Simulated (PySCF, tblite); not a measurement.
# C₆H₁₂GeS: geometry, infrared bands and NMR shifts

Wanted: the infrared bands and NMR shifts of C₆H₁₂GeS (`CC#[C][Ge]([CH3])([CH3])[S]C`), by calculation.

Programs: tblite 0.8.0 and PySCF 2.14.0, with density-fitted response routines of our own. Each step states its level of theory. These are calculated values for one molecule in the gas phase, unless marked as measured. Atoms count from 0, in the outputs and in this text.

**1. The starting structure**

20 atoms, charge 0, multiplicity 1; geometry from: force field or distance geometry start.

Bonds of the start (Å): C0–C1 1.49, C1–C2 1.20, C2–Ge3 1.91, Ge3–C4 1.94, Ge3–C5 1.95, Ge3–S6 2.20, S6–C7 1.79, C0–H8 1.13, C0–H9 1.10, C0–H10 1.09, C4–H11 1.12, C4–H12 1.11, C4–H13 1.12, C5–H14 1.10, C5–H15 1.11, C5–H16 1.11, C7–H17 1.11, C7–H18 1.14, C7–H19 1.10.

**2. Relaxing the molecule with GFN2-xTB**

Job settings and geometry (Å):

```
{"job": {"kind": "relax", "xc": "GFN2-xTB", "basis": "xTB"}, "charge": 0, "multiplicity": 1}
C      3.545600    -0.867900     0.110100
C      2.140600    -0.361800     0.111600
C      1.009200     0.033700     0.147300
Ge    -0.778300     0.705700     0.165200
C     -1.043600     2.040300     1.553100
C     -1.110400     1.508900    -1.582000
S     -2.222800    -0.923700     0.444100
C     -1.676200    -2.530800    -0.132700
H      4.248700     0.000400     0.245900
H      3.795400    -1.307800    -0.870200
H      3.640100    -1.541600     0.957800
H     -0.245800     2.805300     1.400600
H     -1.001600     1.637200     2.581400
H     -2.043000     2.527600     1.422600
H     -2.144000     1.373500    -1.931100
H     -0.791700     2.572800    -1.552400
H     -0.423500     1.000600    -2.295800
H     -1.020500    -3.078400     0.573700
H     -2.621000    -3.156100    -0.206400
H     -1.262200    -2.427300    -1.145900
```

On the command line:

```bash
$ OMP_NUM_THREADS=1 python probes_run.py task.json out
```

The driver reads the jobs from task.json and runs them one after another.

The program printed:

```text
step      E/eV     max force
  0    -654.84615    2.082
  1    -655.00181    3.233
  2    -655.05897    2.218
  3    -655.12752    0.542
  4    -655.14971    0.406
  5    -655.18217    0.404
  6    -655.19077    0.227
  7    -655.19787    0.180
  8    -655.20168    0.180
  9    -655.20638    0.173
 10    -655.21150    0.231
 11    -655.21729    0.226
 12    -655.22154    0.154
 13    -655.22439    0.124
 14    -655.22699    0.136
 15    -655.23053    0.224
 16    -655.23497    0.274
 17    -655.23893    0.219
 18    -655.24150    0.115
 19    -655.24348    0.104
 20    -655.24564    0.142
 21    -655.24777    0.164
 22    -655.24934    0.114
 23    -655.25035    0.069
 24    -655.25123    0.072
 25    -655.25235    0.119
 26    -655.25368    0.131
 27    -655.25498    0.101
 28    -655.25623    0.116
 29    -655.25768    0.110
 30    -655.25959    0.149
 31    -655.26189    0.156
 32    -655.26409    0.121
 33    -655.26588    0.111
 34    -655.26747    0.139
 35    -655.26890    0.143
 36    -655.27009    0.105
 37    -655.27103    0.077
 38    -655.27186    0.073
 39    -655.27277    0.105
 40    -655.27394    0.123
 41    -655.27530    0.106
 42    -655.27661    0.108
 43    -655.27777    0.077
 44    -655.27879    0.085
 45    -655.27982    0.105
 46    -655.28115    0.103
 47    -655.28279    0.096
 48    -655.28458    0.084
 49    -655.28634    0.110
 50    -655.28780    0.117
 51    -655.28884    0.088
 52    -655.28958    0.057
 53    -655.29006    0.036
 54    -655.29030    0.064
 55    -655.29064    0.056
 56    -655.29104    0.045
 57    -655.29164    0.069
 58    -655.29235    0.088
 59    -655.29348    0.109
 60    -655.29507    0.108
 61    -655.29713    0.081
 62    -655.29912    0.083
 63    -655.30055    0.068
 64    -655.30174    0.079
 65    -655.30327    0.090
 66    -655.30326    0.189
 67    -655.30617    0.093
 68    -655.30728    0.081
 69    -655.30906    0.065
 70    -655.30977    0.080
 71    -655.31137    0.075
 72    -655.31193    0.046
 73    -655.31215    0.030
 74    -655.31225    0.032
 75    -655.31242    0.028
 76    -655.31265    0.043
 77    -655.31293    0.052
 78    -655.31319    0.037
 79    -655.31345    0.042
 80    -655.31373    0.042
 81    -655.31401    0.047
 82    -655.31422    0.031
 83    -655.31434    0.022
 84    -655.31445    0.030
 85    -655.31460    0.048
 86    -655.31480    0.054
 87    -655.31500    0.036
 88    -655.31514    0.026
 89    -655.31524    0.023
 90    -655.31536    0.039
 91    -655.31552    0.037
 92    -655.31571    0.030
 93    -655.31589    0.037
 94    -655.31609    0.031
 95    -655.31629    0.033
 96    -655.31646    0.027
 97    -655.31660    0.029
 98    -655.31674    0.028
 99    -655.31689    0.033
100    -655.31706    0.036
101    -655.31725    0.039
102    -655.31749    0.045
103    -655.31777    0.037
104    -655.31797    0.058
105    -655.31807    0.108
106    -655.31823    0.046
107    -655.31836    0.046
108    -655.31854    0.063
109    -655.31867    0.027
110    -655.31882    0.031
111    -655.31911    0.062
112    -655.31944    0.075
113    -655.31986    0.048
114    -655.32009    0.025
115    -655.32017    0.021
116    -655.32021    0.027
117    -655.32025    0.020
118    -655.32031    0.017
119    -655.32034    0.018
120    -655.32037    0.023
121    -655.32041    0.018
122    -655.32044    0.016
123    -655.32049    0.020
124    -655.32054    0.027
125    -655.32059    0.029
126    -655.32064    0.018
127    -655.32067    0.010
128    -655.32070    0.012
129    -655.32072    0.015
130    -655.32075    0.012
131    -655.32078    0.015
132    -655.32080    0.008
```

Along the way: (not every step is listed)

```csv
step,energy from step 0 (eV),largest force (eV/Å)
0,0.0000,2.0819
1,-0.1557,3.2332
2,-0.2128,2.2183
3,-0.2814,0.5416
4,-0.3036,0.4059
5,-0.3360,0.4036
6,-0.3446,0.2265
7,-0.3517,0.1796
8,-0.3555,0.1805
19,-0.3973,0.1036
30,-0.4134,0.1488
41,-0.4292,0.1063
52,-0.4434,0.0568
63,-0.4544,0.0677
74,-0.4661,0.0319
85,-0.4685,0.0483
96,-0.4703,0.0269
107,-0.4722,0.0457
118,-0.4742,0.0173
127,-0.4745,0.0105
128,-0.4746,0.0121
129,-0.4746,0.0150
130,-0.4746,0.0124
131,-0.4746,0.0153
132,-0.4746,0.0081
```

Close pairs (by a distance rule), those that changed most:

```csv
bond,before (Å),after (Å),change (Å)
Ge3–S6,2.195,2.246,+0.051
C7–H18,1.135,1.085,-0.051
C0–C1,1.493,1.447,-0.047
Ge3–C5,1.951,1.994,+0.043
Ge3–C4,1.944,1.983,+0.040
C0–H8,1.125,1.090,-0.036
C4–H13,1.120,1.086,-0.033
C4–H11,1.116,1.086,-0.030
```

The final coordinates are the input of the step that follows.

**3. Infrared spectrum with GFN2-xTB**

Job settings and geometry (Å):

```
{"job": {"kind": "ir", "xc": "GFN2-xTB", "basis": "xTB"}, "charge": 0, "multiplicity": 1}
C      3.418416    -1.016615     0.273064
C      2.090842    -0.442308     0.246098
C      0.996014     0.063437     0.223071
Ge    -0.804730     0.719385     0.210507
C     -1.058175     2.124454     1.586929
C     -1.217533     1.360181    -1.632275
S     -2.105841    -1.026755     0.761285
C     -1.437301    -2.286754    -0.373276
H      4.159815    -0.232680     0.424831
H      3.625912    -1.523625    -0.669238
H      3.493475    -1.737200     1.087256
H     -0.443688     2.990953     1.361415
H     -0.784136     1.748187     2.567962
H     -2.099978     2.430749     1.614154
H     -2.254642     1.678000    -1.693614
H     -0.579139     2.202045    -1.880917
H     -1.051264     0.576051    -2.365993
H     -0.352617    -2.295814    -0.312245
H     -1.838774    -3.238945    -0.042979
H     -1.761804    -2.082066    -1.389071
```

The program printed:

```text
mode    cm-1     km/mol
  1      21.6      0.04
  2      38.4      2.80
  3      54.1      2.08
  4      67.0      0.57
  5      88.4      0.04
  6     100.0      0.16
  7     107.9      0.51
  8     117.6      1.74
  9     141.7      5.56
 10     147.8      1.49
 11     183.0      4.58
 12     218.7     22.19
 13     228.9     21.80
 14     319.2      4.67
 15     324.6      9.12
 16     356.7     20.12
 17     401.2     58.78
 18     541.5     46.41
 19     576.4     52.83
 20     718.4      3.07
 21     734.5     44.38
 22     754.0      4.45
 23     780.2    180.57
 24     802.0    107.80
 25     947.6      0.39
 26     956.3      4.58
 27    1015.6      5.04
 28    1016.9      5.85
 29    1056.4      0.13
 30    1308.5      3.44
 31    1310.7      0.78
 32    1319.3      2.46
 33    1382.6      1.90
 34    1448.6      1.93
 35    1450.0      7.76
 36    1450.2      4.21
 37    1451.3      1.65
 38    1452.2      1.59
 39    1456.1      2.75
 40    1457.7      3.27
 41    1462.3      1.07
 42    2298.2    150.54
 43    3002.6     18.05
 44    3004.8     16.42
 45    3010.6     25.71
 46    3016.1      0.51
 47    3017.8     11.51
 48    3020.6      5.44
 49    3023.2     19.08
 50    3025.2     17.58
 51    3025.8     23.26
 52    3029.2     16.06
 53    3032.2     41.81
 54    3054.3      5.88
```

The strongest bands and the atoms that carry them (share of the mass-weighted mode):

```csv
cm⁻¹,km/mol,atoms
401,58.8,"Ge3 34 %, C0 21 %, C1 13 %, C2 12 %"
542,46.4,"C5 50 %, C4 19 %, Ge3 15 %"
576,52.8,"C4 47 %, Ge3 22 %, C5 17 %"
734,44.4,"H16 29 %, H12 21 %, H15 14 %"
780,180.6,"H11 24 %, H13 20 %, H15 16 %, H14 14 %"
802,107.8,"H12 27 %, H16 20 %, C4 11 %"
2298,150.5,"C1 55 %, C2 44 %"
3032,41.8,"H15 73 %, H12 14 %"
```

**4. Shielding tensors: PBE0/pcSseg-1**

Same as in step 3 but for these lines:

```diff
@@ -1,2 +1,2 @@
-{"job": {"kind": "ir", "xc": "GFN2-xTB", "basis": "xTB"}, "charge": 0, "multiplicity": 1}
+{"job": {"kind": "nmr", "xc": "PBE0", "basis": "pcSseg-1"}, "charge": 0, "multiplicity": 1}
 C      3.418416    -1.016615     0.273064
```

Level: GIAO PBE0/pcSseg-1 NMR shielding, non-relativistic, gas phase.

The program printed:

```text
coarse grid: 74480 points
cycle   1  E = -2709.9620003498  dE = -1.157e-01  |g| = 1.023e+00  |ddm| = 4.520e+00
cycle   2  E = -2709.9282676433  dE =  3.373e-02  |g| = 1.096e+00  |ddm| = 1.570e+00
cycle   3  E = -2710.0832967514  dE = -1.550e-01  |g| = 9.670e-02  |ddm| = 9.284e-01
cycle   4  E = -2710.0841311690  dE = -8.344e-04  |g| = 5.389e-02  |ddm| = 1.221e-01
cycle   5  E = -2710.0847504509  dE = -6.193e-04  |g| = 2.119e-02  |ddm| = 4.892e-02
cycle   6  E = -2710.0848623051  dE = -1.119e-04  |g| = 2.976e-03  |ddm| = 2.051e-02
cycle   7  E = -2710.0848642864  dE = -1.981e-06  |g| = 1.010e-03  |ddm| = 3.594e-03
final grid: 156496 points
cycle   8  E = -2710.0848909531  dE =  9.594e-08  |g| = 1.255e-03  |ddm| = 3.548e-03
cycle   9  E = -2710.0848905978  dE =  3.553e-07  |g| = 1.698e-03  |ddm| = 2.823e-03
cycle  10  E = -2710.0848913582  dE = -7.604e-07  |g| = 2.520e-04  |ddm| = 1.677e-03
cycle  11  E = -2710.0848913740  dE = -1.587e-08  |g| = 3.336e-05  |ddm| = 1.995e-04
cycle  12  E = -2710.0848913743  dE = -2.883e-10  |g| = 5.448e-06  |ddm| = 4.901e-05
converged SCF energy = -2710.0848913743

GIAO shielding tensors (ppm)
atom      isotropic    diamagn.    paramagn.     s11        s22        s33       span
  0 C      181.160     252.762     -71.603    172.548    172.986    197.945     25.397
  1 C       74.601     274.786    -200.185    -24.927    -13.644    262.374    287.301
  2 C      100.550     272.888    -172.338      8.011     19.554    274.086    266.076
  3 Ge    1316.597    2757.640   -1441.043   1227.596   1328.491   1393.703    166.107
  4 C      183.978     250.721     -66.744    176.558    179.642    195.734     19.176
  5 C      182.370     252.025     -69.654    167.560    184.315    195.237     27.677
  6 S      660.174    1058.794    -398.619    578.838    620.954    780.731    201.893
  7 C      172.349     251.855     -79.505    160.854    165.810    190.384     29.530
  8 H       29.644      27.906       1.739     24.222     27.866     36.845     12.623
  9 H       29.658      29.580       0.078     24.354     28.158     36.463     12.110
 10 H       29.636      28.939       0.696     24.278     28.135     36.493     12.215
 11 H       31.195      29.837       1.358     26.084     28.045     39.456     13.372
 12 H       30.987      30.239       0.748     25.779     28.437     38.745     12.966
 13 H       31.256      28.843       2.413     25.953     28.485     39.330     13.377
 14 H       31.441      29.684       1.758     26.627     28.133     39.564     12.937
 15 H       31.315      30.839       0.476     26.252     28.231     39.462     13.210
 16 H       30.845      32.244      -1.398     25.674     29.308     37.554     11.880
 17 H       29.298      33.524      -4.226     22.598     29.772     35.523     12.924
 18 H       29.693      29.550       0.143     23.723     26.332     39.023     15.300
 19 H       29.621      31.495      -1.874     23.677     27.607     37.581     13.904
```

Wall time 73 s (1 thread of Arm Neoverse V1, shared host); peak memory 1 GiB.

Shifts follow as δ = σ(reference) − σ, with reference shieldings (ppm) from runs at the same level and on the same kind of geometry: ¹H TMS 31.72, ¹³C TMS 186.9, ³³S CS2 504, ⁷³Ge GeMe4 1331. The references are single molecules in the gas phase. Atoms listed in one row are averaged.

```csv
atoms,environment,σ (ppm),δ (ppm)
C1,alkyne carbon,74.6,112.3
C2,alkyne carbon,100.6,86.4
C7,methyl carbon bonded to S,172.3,14.6
C0,propargylic methyl carbon,181.2,5.8
"C4, C5",methyl carbon bonded to Ge,183.2,3.8
"H17, H18, H19",hydrogen on a methyl carbon bonded to S,29.54,2.18
"H8, H9, H10",hydrogen on a propargylic methyl carbon,29.65,2.07
"H11, H12, H13, H14, H15, H16",hydrogen on a methyl carbon bonded to Ge,31.17,0.54
Ge3,"germanium bonded to 3 C, S",1317,14
S6,"sulfur bonded to C, Ge",660,-156
```

The run also stored atomic charges by several schemes (e):

```csv
atoms,Mulliken,IAO,Hirshfeld,ESP fit
C0,-0.16,-0.44,-0.09,-0.54
C1,-0.33,-0.01,-0.03,0.34
C2,-0.35,-0.36,-0.19,-0.65
Ge3,0.73,0.88,0.41,0.93
"C4, C5",-0.52,-0.68,-0.20,-0.70
S6,-0.25,-0.18,-0.13,-0.36
C7,-0.38,-0.49,-0.12,-0.31
```

Mayer bond orders: C0–C1 1.17, C1–C2 2.82, C2–Ge3 0.79, Ge3–C4 1.05, Ge3–C5 1.02, Ge3–S6 1.02, S6–C7 0.98.

The fields below are evaluated on a grid from the run's orbitals.

Frontier orbitals at PBE0/pcSseg-1, with the share of their density that lies nearest to each atom:

```csv
orbital,energy (eV),lies on
HOMO,-6.45,S6 80 %
LUMO,0.22,"C1, C2 about 20 % each; S6 17 %; Ge3 17 %"
```

ELF in a plane through or near 5 of the atoms.

Ten even steps from '0' (0.00) to '9' (1.00):
```
0000000000000000000000000000
0000000000000000000000000000
0000000000000000000000000000
0000000000000000000000000000
0000000000000000698300000000
0000188300000001899600000000
0001899800232100376200000000
0000599845776622332000000000
0000253391463841132000000000
0000274481442815613000000000
0000155236766621132000000000
0000011002210002220000000000
0000000000013100011000000000
0000000000498577200000000000
0000000000154599900000000000
0000000000000399910000000000
0000000000000023200000000000
0000000000000000000000000000
0000000000000000000000000000
0000000000000000000000000000
```
The map spans 13.1 Å across and 12.1 Å up, centred on the molecule. Atoms in the plane (x, y in Å): C0 (-3.5, 0.8), C1 (-2.0, 0.6), C2 (-0.8, 0.6), H8 (-3.8, 1.8), H19 (0.6, -3.0).

On the surface of density 0.002 e/bohr³ the electrostatic potential runs from -1.22 V near S6 to 0.92 V near H9.

**5. Summary of results**

| quantity | value |
| --- | --- |
| strongest single infrared mode (GFN2-xTB) | 780 cm⁻¹, 181 km/mol |
| zero-point energy (GFN2-xTB) | 97.7 kcal/mol |
| ¹³C shifts against TMS (PBE0/pcSseg-1, means over atoms taken as alike) | 112.3, 86.4, 14.6, 5.8, 3.8 ppm |
| ¹H shifts against TMS (PBE0/pcSseg-1, means over atoms taken as alike) | 2.18, 2.07, 0.54 ppm |
| ⁷³Ge shifts against GeMe4 (PBE0/pcSseg-1) | 14 ppm |
| ³³S shifts against CS2 (PBE0/pcSseg-1) | -156 ppm |
| surface potential, least and greatest | -1.22 V and 0.92 V |

**Reading.** The optimisation took 132 steps and gained 0.475 eV; among the close pairs (by a distance rule), Ge3–S6 changed most, from 2.195 to 2.246 Å. All 54 modes are real, so the xTB geometry is a minimum. The strongest single mode, at 780 cm⁻¹, is spread over several atoms, H11, H13, H15, H14 among them. Unscaled tight-binding wavenumbers are off by several per cent, some by more. Its intensities can rank the bands wrongly. At PBE0/pcSseg-1: Shielding is most anisotropic at C1 (span 287 ppm, paramagnetic term -200 ppm). Spin-orbit coupling is left out, which matters for shieldings and couplings at and beside the heavy atoms.
